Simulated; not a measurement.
# Ionising einsteinium step by step, Es to Es¹⁹⁺

An exercise on one series of results from a longer session: the logs are not shown, and one member is left open.

The numbers are computed with a radial shooting solver on a logarithmic mesh, Libxc functionals (scalar-relativistic Kohn-Sham, LDA (Slater exchange, VWN5 correlation), spin-polarised, spherical densities, finite nucleus; open shells are filled with parallel spins first), except any that are marked as measured or tabulated.

**The system**

```
element             : einsteinium (Z = 99)
charges             : 0 to 19
first configuration : [Rn] 5f11 7s2
last configuration  : [Hg]
```

Outer shells as boxes (Hund's rule):

Es
```
[Rn] core
5f [↑↓][↑↓][↑↓][↑↓][↑ ][↑ ][↑ ]
7s [↑↓]
```

Es¹⁹⁺
```
[Xe] core
4f [↑↓][↑↓][↑↓][↑↓][↑↓][↑↓][↑↓]
5d [↑↓][↑↓][↑↓][↑↓][↑↓]
6s [↑↓]
```

The first run:

The run's settings:

```text
Z 99
configuration [Rn] 5f11 7s2
relativity scalar-relativistic
functional lda,vwn5
spin polarised
nucleus finite rms 5.8505 fm
c 137.035999084
```

Among the steps run: Es, [Rn] 5f11 7s2.

One table of the session follows, with a row left open; its other results are not shown here.

It belongs to the step «Es, [Rn] 5f11 7s2». From the orbitals of this run (lengths in bohr):

```
  level    <r>  outermost maximum (interpolated)  90 % within  nodes
  6s up  1.274                              1.16         1.82      5
6s down  1.280                              1.16         1.82      5
  6p up  1.628                              1.42         2.37      4
6p down  1.644                              1.42         2.40      4
  5f up  1.152                             0.848         1.87      1
  7s up  3.821                              3.18         5.68      6
7s down  3.877                              3.23         5.76      6
5f down      ?                                 ?            ?      ?
```

**Question.** Estimate the row for 5f down.

The run gave: <r>: 1.178; outermost maximum (interpolated): 0.848; 90 % within: 1.93; nodes: 1. In the column «<r>» it lies between 5f up (1.152) and 6s up (1.274).

Limits of these values: Open shells are spherical and high-spin; term and fine-structure splittings are not resolved.

Timing: 20 timed runs behind this needed 0.32 to 4.1 s of wall time each (median 0.34 s), on one thread (processor not recorded).
